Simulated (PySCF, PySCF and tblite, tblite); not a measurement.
# C6H10N2O: conformers and averaged spectra

Aim: find the conformers of C6H10N2O (`Cc1nnc(C(C)C)o1`), weigh them, and average their properties.

Programs: PySCF 2.14.0 with density-fitted response routines of our own, and tblite 0.8.0. All values are computed, except where a source is named. Atoms count from 0 throughout.

## 1. The molecule as given

19 atoms, charge 0, multiplicity 1; geometry from: MMFF94s geometry.

Bonds of the start (Å): C0–C1 1.49, C0–H10 1.09, C0–H11 1.09, C0–H9 1.09, C1–N2 1.31, C1–O8 1.36, C4–C5 1.49, C4–O8 1.38, C5–C6 1.53, C5–C7 1.52, C5–H12 1.09, C6–H13 1.09, C6–H14 1.09, C6–H15 1.08, C7–H16 1.10, C7–H17 1.10, C7–H18 1.10, N2–N3 1.39, N3–C4 1.32.

## 2. GFN2-xTB relaxation, conformer 1

The job: settings as JSON, then the geometry in Å.

```
{"job": {"xc": "GFN2-xTB", "basis": "xTB", "kind": "relax"}, "charge": 0, "multiplicity": 1}
C      3.472900    -0.233000     0.429200
C      2.072900     0.265700     0.382300
N      1.580700     1.385400     0.844300
N      0.222600     1.358500     0.543800
C      0.003900     0.200100    -0.044600
C     -1.266000    -0.370500    -0.587200
C     -1.831400     0.526000    -1.688300
C     -2.271300    -0.557400     0.543400
O      1.147000    -0.553300    -0.190000
H      4.115600     0.497000     0.921200
H      3.835000    -0.404900    -0.585100
H      3.519600    -1.172800     0.989200
H     -1.055000    -1.352400    -1.012400
H     -2.075300     1.520500    -1.308600
H     -2.747400     0.094700    -2.103100
H     -1.114700     0.648700    -2.488900
H     -3.196200    -1.014500     0.160400
H     -1.878900    -1.223000     1.321100
H     -2.543900     0.394500     1.015900
```

Started as:

```
$ OMP_NUM_THREADS=1 python ens_run.py task.json out
```

One launch serves the whole session.

Log:

```text
step      E/eV     max force
  0    -758.11008    2.196
  1    -758.21581    0.973
  2    -758.22898    0.242
  3    -758.23243    0.196
  4    -758.23738    0.137
  5    -758.23883    0.117
  6    -758.24049    0.088
  7    -758.24138    0.094
  8    -758.24258    0.121
  9    -758.24389    0.123
 10    -758.24526    0.081
 11    -758.24644    0.092
 12    -758.24750    0.095
 13    -758.24848    0.087
 14    -758.24945    0.076
 15    -758.25049    0.075
 16    -758.25160    0.083
 17    -758.25263    0.090
 18    -758.25347    0.063
 19    -758.25417    0.060
 20    -758.25482    0.050
 21    -758.25533    0.057
 22    -758.25564    0.032
 23    -758.25564    0.032
 24    -758.25574    0.026
 25    -758.25592    0.020
 26    -758.25596    0.019
 27    -758.25602    0.018
 28    -758.25607    0.020
 29    -758.25615    0.025
 30    -758.25623    0.022
 31    -758.25632    0.022
 32    -758.25640    0.026
 33    -758.25649    0.030
 34    -758.25660    0.033
 35    -758.25673    0.026
 36    -758.25685    0.026
 37    -758.25696    0.028
 38    -758.25705    0.033
 39    -758.25714    0.028
 40    -758.25722    0.021
 41    -758.25728    0.017
 42    -758.25733    0.015
 43    -758.25737    0.017
 44    -758.25742    0.018
 45    -758.25747    0.019
 46    -758.25751    0.021
 47    -758.25755    0.020
 48    -758.25757    0.019
 49    -758.25760    0.016
 50    -758.25762    0.019
 51    -758.25765    0.019
 52    -758.25766    0.010
 53    -758.25767    0.005
 54    -758.25768    0.005
 55    -758.25768    0.007
 56    -758.25769    0.007
 57    -758.25769    0.005
 58    -758.25770    0.004
 59    -758.25770    0.005
 60    -758.25770    0.005
 61    -758.25770    0.004
 62    -758.25771    0.005
 63    -758.25771    0.005
 64    -758.25771    0.005
 65    -758.25771    0.005
 66    -758.25771    0.003
```

Gain 0.148 eV; displacement 0.08 Å root mean square.

GFN2-xTB relaxation, conformer 2:

The job: settings as JSON, then the geometry in Å.

```
{"job": {"xc": "GFN2-xTB", "basis": "xTB", "kind": "relax"}, "charge": 0, "multiplicity": 1}
C      3.297200     0.154000    -0.210300
C      1.994900    -0.527500    -0.046900
N      1.758800    -1.785500     0.289800
N      0.375400    -1.901100     0.303600
C     -0.113300    -0.728000     0.009600
C     -1.536900    -0.297000    -0.119700
C     -1.848300     0.166700    -1.542500
C     -1.855600     0.801600     0.901700
O      0.869400     0.203100    -0.233900
H      4.117100    -0.529900    -0.022400
H      3.370600     0.990800     0.489600
H      3.378900     0.542700    -1.225800
H     -2.171400    -1.162600     0.115100
H     -1.624600    -0.627800    -2.267500
H     -1.263500     1.053100    -1.817300
H     -2.911500     0.423800    -1.623100
H     -2.920800     1.070700     0.848500
H     -1.652100     0.454900     1.918800
H     -1.274200     1.707500     0.725400
```

Log:

```text
step      E/eV     max force
  0    -758.13399    2.507
  1    -758.21884    1.094
  2    -758.23194    0.195
  3    -758.23510    0.182
  4    -758.24325    0.153
  5    -758.24620    0.145
  6    -758.25055    0.115
  7    -758.25241    0.116
  8    -758.25374    0.085
  9    -758.25458    0.057
 10    -758.25532    0.051
 11    -758.25593    0.057
 12    -758.25645    0.055
 13    -758.25688    0.043
 14    -758.25727    0.049
 15    -758.25763    0.042
 16    -758.25789    0.044
 17    -758.25804    0.025
 18    -758.25804    0.025
 19    -758.25810    0.022
 20    -758.25825    0.024
 21    -758.25830    0.022
 22    -758.25837    0.017
 23    -758.25841    0.017
 24    -758.25847    0.021
 25    -758.25854    0.023
 26    -758.25862    0.024
 27    -758.25870    0.023
 28    -758.25879    0.026
 29    -758.25891    0.031
 30    -758.25901    0.025
 31    -758.25908    0.020
 32    -758.25913    0.014
 33    -758.25916    0.016
 34    -758.25919    0.013
 35    -758.25921    0.012
 36    -758.25923    0.011
 37    -758.25925    0.012
 38    -758.25926    0.008
 39    -758.25927    0.005
 40    -758.25927    0.005
 41    -758.25928    0.006
 42    -758.25928    0.005
 43    -758.25929    0.005
 44    -758.25929    0.005
 45    -758.25930    0.006
 46    -758.25930    0.004
 47    -758.25931    0.004
```

The energy fell by 0.125 eV, and the atoms moved 0.05 Å (root mean square).

## 3. Shieldings, conformer 1: mPW1PW91/pcSseg-1 in acetone

The job: settings as JSON, then the geometry in Å.

```
{"job": {"xc": "mPW1PW91", "basis": "pcSseg-1", "solvent": "acetone", "kind": "nmr", "pop": true}, "charge": 0, "multiplicity": 1}
C      3.483865    -0.192205     0.453875
C      2.066651     0.214740     0.367903
N      1.531766     1.309184     0.792670
N      0.213925     1.251239     0.500130
C      0.003402     0.123059    -0.090741
C     -1.287520    -0.405318    -0.606249
C     -1.833362     0.540330    -1.677831
C     -2.278278    -0.546350     0.550982
O      1.145114    -0.595230    -0.211036
H      4.043661     0.593874     0.949938
H      3.885995    -0.358053    -0.544419
H      3.572587    -1.120091     1.016812
H     -1.089640    -1.388467    -1.046094
H     -1.976756     1.529774    -1.252332
H     -2.785749     0.170091    -2.048763
H     -1.141423     0.618547    -2.513376
H     -3.230886    -0.916819     0.180866
H     -1.902420    -1.240461     1.299286
H     -2.430734     0.421409     1.020905
```

Log:

```text
coarse grid: 15928 points
cycle   1  E = -419.0920013855  dE =  1.501e+00  |g| = 6.100e-01  |ddm| = 3.926e+00
cycle   2  E = -419.0537216532  dE =  3.828e-02  |g| = 7.713e-01  |ddm| = 9.287e-01
cycle   3  E = -419.1690494023  dE = -1.153e-01  |g| = 9.624e-02  |ddm| = 4.733e-01
cycle   4  E = -419.1705664175  dE = -1.517e-03  |g| = 4.450e-02  |ddm| = 9.158e-02
cycle   5  E = -419.1709881735  dE = -4.218e-04  |g| = 1.358e-02  |ddm| = 3.923e-02
cycle   6  E = -419.1710183046  dE = -3.013e-05  |g| = 5.511e-03  |ddm| = 1.174e-02
cycle   7  E = -419.1710241742  dE = -5.870e-06  |g| = 5.891e-04  |ddm| = 3.895e-03
final grid: 154160 points
cycle   8  E = -419.2353971414  dE = -4.678e-05  |g| = 9.325e-03  |ddm| = 3.282e-02
cycle   9  E = -419.2353749487  dE =  2.219e-05  |g| = 1.439e-02  |ddm| = 1.457e-02
cycle  10  E = -419.2354142928  dE = -3.934e-05  |g| = 1.894e-03  |ddm| = 9.061e-03
cycle  11  E = -419.2354150641  dE = -7.713e-07  |g| = 3.301e-04  |ddm| = 1.445e-03
cycle  12  E = -419.2354150821  dE = -1.794e-08  |g| = 1.638e-04  |ddm| = 3.504e-04
cycle  13  E = -419.2354150873  dE = -5.238e-09  |g| = 3.710e-05  |ddm| = 1.300e-04
cycle  14  E = -419.2354150876  dE = -2.852e-10  |g| = 7.050e-06  |ddm| = 3.043e-05
converged SCF energy = -419.2354150876

GIAO shielding tensors (ppm)
atom      isotropic    diamagn.    paramagn.     s11        s22        s33       span
  0 C      172.451     245.258     -72.806    160.303    166.140    190.911     30.608
  1 C       13.948     261.172    -247.224    -72.921     35.802     78.961    151.881
  2 N      -61.232     335.001    -396.233   -259.639    -81.561    157.504    417.143
  3 N      -57.114     332.837    -389.950   -272.639    -72.572    173.871    446.510
  4 C        1.779     261.046    -259.267    -93.439     24.229     74.547    167.987
  5 C      155.395     243.541     -88.146    142.826    157.767    165.591     22.765
  6 C      161.150     247.404     -86.254    146.253    153.246    183.952     37.699
  7 C      161.135     247.705     -86.570    146.217    153.227    183.960     37.744
  8 O       -1.479     404.043    -405.522   -105.430    -59.340    160.334    265.764
  9 H       28.883      25.531       3.352     23.977     27.758     34.913     10.936
 10 H       29.031      26.681       2.351     24.573     27.145     35.375     10.802
 11 H       29.031      27.035       1.996     24.570     27.152     35.372     10.802
 12 H       28.504      32.119      -3.615     24.464     27.155     33.893      9.429
 13 H       30.213      30.819      -0.605     26.279     29.258     35.102      8.823
 14 H       30.309      29.207       1.102     26.222     27.551     37.154     10.932
 15 H       30.276      30.352      -0.076     25.861     28.372     36.595     10.735
 16 H       30.310      29.499       0.810     26.224     27.548     37.156     10.931
 17 H       30.277      30.818      -0.542     25.858     28.378     36.595     10.737
 18 H       30.216      31.104      -0.888     26.283     29.260     35.104      8.821
```

It took 37 s on 1 thread of Intel Xeon at 2.80GHz, shared host; peak memory 1 GiB.

In short: HOMO -7.65 eV, LUMO -0.17 eV; dipole 4.70 D.

## 4. Single-point energy, conformer 1: B3LYP/def2-SVP in acetone

The job, as its differences from that of step 3:

```diff
@@ -1,2 +1,2 @@
-{"job": {"xc": "mPW1PW91", "basis": "pcSseg-1", "solvent": "acetone", "kind": "nmr", "pop": true}, "charge": 0, "multiplicity": 1}
+{"job": {"xc": "B3LYP", "basis": "def2-SVP", "solvent": "acetone", "kind": "sp"}, "charge": 0, "multiplicity": 1}
 C      3.483865    -0.192205     0.453875
```

Log:

```text
coarse grid: 15928 points
cycle   1  E = -418.9000418644  dE =  1.380e+00  |g| = 6.463e-01  |ddm| = 4.741e+00
cycle   2  E = -418.8329588953  dE =  6.708e-02  |g| = 8.757e-01  |ddm| = 1.316e+00
cycle   3  E = -418.9903389640  dE = -1.574e-01  |g| = 1.058e-01  |ddm| = 7.337e-01
cycle   4  E = -418.9923508337  dE = -2.012e-03  |g| = 4.674e-02  |ddm| = 1.239e-01
cycle   5  E = -418.9928336222  dE = -4.828e-04  |g| = 1.482e-02  |ddm| = 5.157e-02
cycle   6  E = -418.9928711684  dE = -3.755e-05  |g| = 6.309e-03  |ddm| = 1.583e-02
cycle   7  E = -418.9928792894  dE = -8.121e-06  |g| = 7.333e-04  |ddm| = 5.422e-03
final grid: 154160 points
cycle   8  E = -419.0706941579  dE = -4.935e-05  |g| = 7.036e-03  |ddm| = 3.300e-02
cycle   9  E = -419.0706838903  dE =  1.027e-05  |g| = 9.940e-03  |ddm| = 1.456e-02
cycle  10  E = -419.0707056096  dE = -2.172e-05  |g| = 1.746e-03  |ddm| = 8.761e-03
cycle  11  E = -419.0707062325  dE = -6.229e-07  |g| = 2.722e-04  |ddm| = 1.548e-03
cycle  12  E = -419.0707062459  dE = -1.339e-08  |g| = 1.321e-04  |ddm| = 3.625e-04
cycle  13  E = -419.0707062494  dE = -3.518e-09  |g| = 3.930e-05  |ddm| = 1.332e-04
cycle  14  E = -419.0707062498  dE = -3.278e-10  |g| = 5.837e-06  |ddm| = 4.028e-05
converged SCF energy = -419.0707062498
```

It took 14 s on 1 thread of Intel Xeon at 2.80GHz, shared host; peak memory 0.79 GiB.

This run: HOMO -7.25 eV, LUMO -0.21 eV; dipole 4.38 D.

## 5. Shieldings, conformer 2: mPW1PW91/pcSseg-1 in acetone

The job: settings as JSON, then the geometry in Å.

```
{"job": {"xc": "mPW1PW91", "basis": "pcSseg-1", "solvent": "acetone", "kind": "nmr", "pop": false}, "charge": 0, "multiplicity": 1}
C      3.318755     0.140752    -0.205710
C      1.989497    -0.483939    -0.050091
N      1.724377    -1.706471     0.264570
N      0.377907    -1.829053     0.290275
C     -0.115413    -0.675596    -0.010173
C     -1.550256    -0.304376    -0.112515
C     -1.863217     0.157692    -1.537048
C     -1.874005     0.790619     0.905778
O      0.858369     0.237343    -0.241724
H      4.080476    -0.605662    -0.006300
H      3.425105     0.971243     0.490474
H      3.435061     0.524768    -1.218028
H     -2.123333    -1.206282     0.118467
H     -1.641950    -0.632554    -2.250767
H     -1.268890     1.033478    -1.789044
H     -2.915677     0.416270    -1.620480
H     -2.926332     1.055727     0.843072
H     -1.661757     0.446141     1.915331
H     -1.278524     1.679150     0.706391
```

Log:

```text
coarse grid: 15928 points
cycle   1  E = -419.0939748385  dE =  1.503e+00  |g| = 6.090e-01  |ddm| = 3.928e+00
cycle   2  E = -419.0568924121  dE =  3.708e-02  |g| = 7.676e-01  |ddm| = 9.413e-01
cycle   3  E = -419.1705647903  dE = -1.137e-01  |g| = 9.588e-02  |ddm| = 4.710e-01
cycle   4  E = -419.1720813340  dE = -1.517e-03  |g| = 4.270e-02  |ddm| = 8.936e-02
cycle   5  E = -419.1724680584  dE = -3.867e-04  |g| = 1.353e-02  |ddm| = 3.907e-02
cycle   6  E = -419.1724982456  dE = -3.019e-05  |g| = 5.768e-03  |ddm| = 1.237e-02
cycle   7  E = -419.1725046257  dE = -6.380e-06  |g| = 5.431e-04  |ddm| = 3.880e-03
final grid: 154160 points
cycle   8  E = -419.2369187879  dE = -4.868e-05  |g| = 9.320e-03  |ddm| = 3.392e-02
cycle   9  E = -419.2368979387  dE =  2.085e-05  |g| = 1.417e-02  |ddm| = 1.459e-02
cycle  10  E = -419.2369361114  dE = -3.817e-05  |g| = 1.974e-03  |ddm| = 8.939e-03
cycle  11  E = -419.2369369552  dE = -8.438e-07  |g| = 3.189e-04  |ddm| = 1.513e-03
cycle  12  E = -419.2369369717  dE = -1.651e-08  |g| = 1.660e-04  |ddm| = 3.655e-04
cycle  13  E = -419.2369369771  dE = -5.352e-09  |g| = 3.710e-05  |ddm| = 1.294e-04
cycle  14  E = -419.2369369774  dE = -2.926e-10  |g| = 6.503e-06  |ddm| = 2.947e-05
converged SCF energy = -419.2369369774

GIAO shielding tensors (ppm)
atom      isotropic    diamagn.    paramagn.     s11        s22        s33       span
  0 C      172.302     245.262     -72.960    160.195    165.940    190.770     30.576
  1 C       11.749     258.742    -246.993    -77.483     34.994     77.737    155.221
  2 N      -58.830     335.830    -394.659   -252.383    -77.587    153.481    405.864
  3 N      -56.270     333.454    -389.725   -247.732    -74.200    153.121    400.853
  4 C        4.568     258.947    -254.380    -86.823     25.608     74.918    161.740
  5 C      153.925     245.239     -91.314    142.937    154.049    164.788     21.851
  6 C      163.414     248.012     -84.598    151.532    153.637    185.073     33.541
  7 C      163.409     248.495     -85.086    151.550    153.633    185.044     33.494
  8 O        9.235     403.304    -394.069    -97.815    -67.438    192.957    290.771
  9 H       28.877      25.208       3.669     23.953     27.661     35.016     11.064
 10 H       29.027      27.538       1.489     24.523     27.313     35.245     10.721
 11 H       29.026      27.051       1.975     24.531     27.297     35.250     10.719
 12 H       28.335      31.562      -3.227     24.773     26.351     33.882      9.109
 13 H       30.389      30.166       0.223     26.134     28.162     36.871     10.737
 14 H       30.296      31.134      -0.838     26.067     29.725     35.095      9.028
 15 H       30.314      29.244       1.070     26.249     27.500     37.193     10.944
 16 H       30.312      29.648       0.665     26.246     27.503     37.188     10.942
 17 H       30.386      30.815      -0.429     26.132     28.157     36.869     10.737
 18 H       30.293      31.564      -1.271     26.060     29.728     35.090      9.030
```

It took 33 s on 1 thread of Intel Xeon at 2.80GHz, shared host; peak memory 1.1 GiB.

Key values: HOMO -7.70 eV, LUMO -0.21 eV; dipole 4.92 D.

## 6. Single-point energy, conformer 2: B3LYP/def2-SVP in acetone

The job, as its differences from that of step 5:

```diff
@@ -1,2 +1,2 @@
-{"job": {"xc": "mPW1PW91", "basis": "pcSseg-1", "solvent": "acetone", "kind": "nmr", "pop": false}, "charge": 0, "multiplicity": 1}
+{"job": {"xc": "B3LYP", "basis": "def2-SVP", "solvent": "acetone", "kind": "sp"}, "charge": 0, "multiplicity": 1}
 C      3.318755     0.140752    -0.205710
```

Log:

```text
coarse grid: 15928 points
cycle   1  E = -418.9021606376  dE =  1.382e+00  |g| = 6.440e-01  |ddm| = 4.726e+00
cycle   2  E = -418.8370682501  dE =  6.509e-02  |g| = 8.695e-01  |ddm| = 1.295e+00
cycle   3  E = -418.9916453734  dE = -1.546e-01  |g| = 1.056e-01  |ddm| = 7.187e-01
cycle   4  E = -418.9936585705  dE = -2.013e-03  |g| = 4.532e-02  |ddm| = 1.225e-01
cycle   5  E = -418.9941113051  dE = -4.527e-04  |g| = 1.475e-02  |ddm| = 5.106e-02
cycle   6  E = -418.9941483570  dE = -3.705e-05  |g| = 6.619e-03  |ddm| = 1.595e-02
cycle   7  E = -418.9941572519  dE = -8.895e-06  |g| = 6.664e-04  |ddm| = 5.495e-03
final grid: 154160 points
cycle   8  E = -419.0719830675  dE = -5.058e-05  |g| = 7.135e-03  |ddm| = 3.890e-02
cycle   9  E = -419.0719729723  dE =  1.010e-05  |g| = 9.983e-03  |ddm| = 1.480e-02
cycle  10  E = -419.0719948684  dE = -2.190e-05  |g| = 1.787e-03  |ddm| = 8.769e-03
cycle  11  E = -419.0719955275  dE = -6.591e-07  |g| = 2.707e-04  |ddm| = 1.581e-03
cycle  12  E = -419.0719955412  dE = -1.367e-08  |g| = 1.275e-04  |ddm| = 3.660e-04
cycle  13  E = -419.0719955444  dE = -3.226e-09  |g| = 4.035e-05  |ddm| = 1.275e-04
cycle  14  E = -419.0719955448  dE = -3.481e-10  |g| = 5.195e-06  |ddm| = 3.934e-05
converged SCF energy = -419.0719955448
```

It took 14 s on 1 thread of Intel Xeon at 2.80GHz, shared host; peak memory 0.79 GiB.

This run: HOMO -7.29 eV, LUMO -0.24 eV; dipole 4.55 D.

(Continued in part 2 of 2.)
